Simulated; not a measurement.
# C6H4F2 (1,2-difluorobenzene) at revPBE/6-31G(d) (spherical functions)

Aim: the vertical ionisation energy of C6H4F2 (1,2-difluorobenzene) at revPBE/6-31G* (spherical functions), from 2 runs. 

Program for the calculation: unnamed code.

44 further runs of the same task are left out: 44 set aside as unsound or not needed. Runs told in other sessions of the task aren't counted.

### Step 1. The molecule

C6H4F2: 12 atoms, total charge 0, spin state singlet. As SMILES, `Fc1ccccc1F`. The shape is that of a PBE0-D4/def2-TZVP optimisation.

Bond lengths: F1–C2 1.332 Å, C2–C3 1.379 Å, C3–C4 1.388 Å, C4–C5 1.386 Å, C5–C6 1.388 Å, C2–C7 1.387 Å, C6–C7 1.379 Å, C7–F8 1.332 Å, C3–H9 1.083 Å, C4–H10 1.083 Å, C5–H11 1.083 Å, C6–H12 1.083 Å. Some angles: F1–C2–C3 120.4°, F1–C2–C7 119.2°, C3–C2–C7 120.4°, C2–C3–C4 119.4°, C3–C4–C5 120.2°, C4–C5–C6 120.2°, C5–C6–C7 119.4°, C2–C7–C6 120.4°, C2–C7–F8 119.2°, C6–C7–F8 120.4°.

### Step 2. A single-point energy at revPBE/6-31G(d) (spherical functions)

The input, job.yaml:

```yaml
crystal:
  periodic: [false, false, false]
  atoms:
    - {symbol: F, position_ang: [0.529800, -1.275780, 2.289700]}
    - {symbol: C, position_ang: [0.281210, -0.624590, 1.154620]}
    - {symbol: C, position_ang: [0.959140, 0.538320, 0.853380]}
    - {symbol: C, position_ang: [0.682690, 1.198640, -0.335280]}
    - {symbol: C, position_ang: [-0.266080, 0.692850, -1.210110]}
    - {symbol: C, position_ang: [-0.945740, -0.477280, -0.903200]}
    - {symbol: C, position_ang: [-0.667800, -1.130620, 0.279420]}
    - {symbol: F, position_ang: [-1.307580, -2.255390, 0.595380]}
    - {symbol: H, position_ang: [1.695040, 0.909930, 1.555870]}
    - {symbol: H, position_ang: [1.213360, 2.111870, -0.574460]}
    - {symbol: H, position_ang: [-0.482110, 1.207920, -2.137930]}
    - {symbol: H, position_ang: [-1.691930, -0.895860, -1.567390]}
basis:
  gaussian:
    orbitals: 6-31G_st_-spherical.json
output:
  orbitals: {seedname: orbitals}
hamiltonian:
  xc: {name: revPBE}
accuracy: high
```

The basis set 6-31G* is read from a file made from the Basis Set Exchange's data (not shown).

Launch:

```
dft run job.yaml --threads 1 --pin off --max-ram 3480MiB --events-out events.jsonl --progress --plain --runs-dir runs
```

Output:

```text
Warning: RAYON_NUM_THREADS=1 ignored (pool sized by the plan → 1); use --threads N
Functional definition: revPBE
  name "revPBE"
  parameter kappa = 1.245
  parameter beta = 0.06672455060314922
  exchange = pbe_x(kappa = kappa, mu = beta*pi^2/3)
  correlation = pbe_c(beta = beta)
2911 factors; integrals over basis functions are off by at most 7.6e-9 eV
mean field evaluation 1: about -11708.5488 eV, gradient 5.6e1 eV
mean field evaluation 2: about -11696.9755 eV, gradient 8.5e1 eV
mean field evaluation 4: about -11716.4313 eV, gradient 6.3e0 eV
mean field evaluation 8: about -11716.5175 eV, gradient 1.9e-1 eV
mean field evaluation 16: about -11716.5176 eV, gradient 1.3e-5 eV
mean field -11716.51756641 eV, -430.5740788247 hartree, gradient 2.1e-8 eV, S^2 0.000000; 0 other end points of the search recorded, 0 dependent functions left out
reference -11716.51756919 eV, -430.5740789267 hartree; 29, 29 occupied and 91, 91 virtual orbitals, 2911 factors
Total energy: -11716.51756919 eV, -430.5740789267 hartree
```

Wall time 7.8 s (1 thread of Intel Xeon 6975P-C (Granite Rapids), shared host); peak memory 0.43 GiB.

### Step 3. The doublet cation, same level

The input, in.yaml:

```yaml
crystal:
  periodic: [false, false, false]
  atoms:
    - {symbol: F, position_ang: [0.529800, -1.275780, 2.289700]}
    - {symbol: C, position_ang: [0.281210, -0.624590, 1.154620]}
    - {symbol: C, position_ang: [0.959140, 0.538320, 0.853380]}
    - {symbol: C, position_ang: [0.682690, 1.198640, -0.335280]}
    - {symbol: C, position_ang: [-0.266080, 0.692850, -1.210110]}
    - {symbol: C, position_ang: [-0.945740, -0.477280, -0.903200]}
    - {symbol: C, position_ang: [-0.667800, -1.130620, 0.279420]}
    - {symbol: F, position_ang: [-1.307580, -2.255390, 0.595380]}
    - {symbol: H, position_ang: [1.695040, 0.909930, 1.555870]}
    - {symbol: H, position_ang: [1.213360, 2.111870, -0.574460]}
    - {symbol: H, position_ang: [-0.482110, 1.207920, -2.137930]}
    - {symbol: H, position_ang: [-1.691930, -0.895860, -1.567390]}
basis:
  gaussian: {orbitals: 6-31G_st_-spherical.json}
total_charge: 1
hamiltonian: {xc: {name: revPBE}}
output: {orbitals: {seedname: orbitals}}
accuracy: high
magnetization: {spin_polarized: true, initial_magnetization: 1}
```

The basis set 6-31G* is read from a file made from the Basis Set Exchange's data (not shown).

Launch:

```
dft run in.yaml --threads 1 --pin off --max-ram 3480MiB --events-out events.jsonl --progress --plain --runs-dir runs
```

Output (excerpt; [...] marks lines left out):

```text
Warning: RAYON_NUM_THREADS=1 ignored (pool sized by the plan → 1); use --threads N
[... 6 set-up lines as earlier in the session ...]
2910 factors; integrals over basis functions are off by at most 7.6e-9 eV
mean field evaluation 1: about -11698.9117 eV, gradient 4.3e1 eV
mean field evaluation 2: about -11692.3516 eV, gradient 5.4e1 eV
mean field evaluation 4: about -11707.5872 eV, gradient 6.4e0 eV
mean field evaluation 8: about -11707.7973 eV, gradient 1.9e-1 eV
mean field evaluation 16: about -11707.7693 eV, gradient 6.3e-4 eV
mean field evaluation 32: about -11707.1915 eV, gradient 7.1e0 eV
mean field -11707.76934457 eV, -430.2525876018 hartree, gradient 4.5e-8 eV, S^2 0.756110; 3 other end points of the search recorded, 0 dependent functions left out
reference -11707.76934739 eV, -430.2525877055 hartree; 29, 28 occupied and 91, 92 virtual orbitals, 2910 factors
Total energy: -11707.76934739 eV, -430.2525877055 hartree
```

Run time: 15 s. Hardware: 1 thread of Intel Xeon 6975P-C (Granite Rapids), shared host; peak memory 0.5 GiB.

### Step 4. What came out

At revPBE/6-31G* (spherical functions):

| quantity | value |
| --- | --- |
| singlet C6H4F2: total energy | -430.57408 Eh |
| singlet C6H4F2: HOMO energy | -5.69 eV |
| singlet C6H4F2: LUMO energy | -0.90 eV |
| singlet C6H4F2: HOMO–LUMO gap | 4.79 eV |
| doublet cation: total energy | -430.25259 Eh |
| doublet cation: HOMO energy (highest over α and β) | -12.27 eV |
| doublet cation: LUMO energy (lowest over α and β) | -11.80 eV |
| doublet cation: ⟨S²⟩ | 0.756 |
| vertical ionisation energy (to the doublet cation) | 8.748 eV |

In words: The vertical ionisation energy comes to 8.75 eV (202 kcal/mol). −ε(HOMO) before ionisation, 5.69 eV, is 3.06 eV below this ionisation energy.
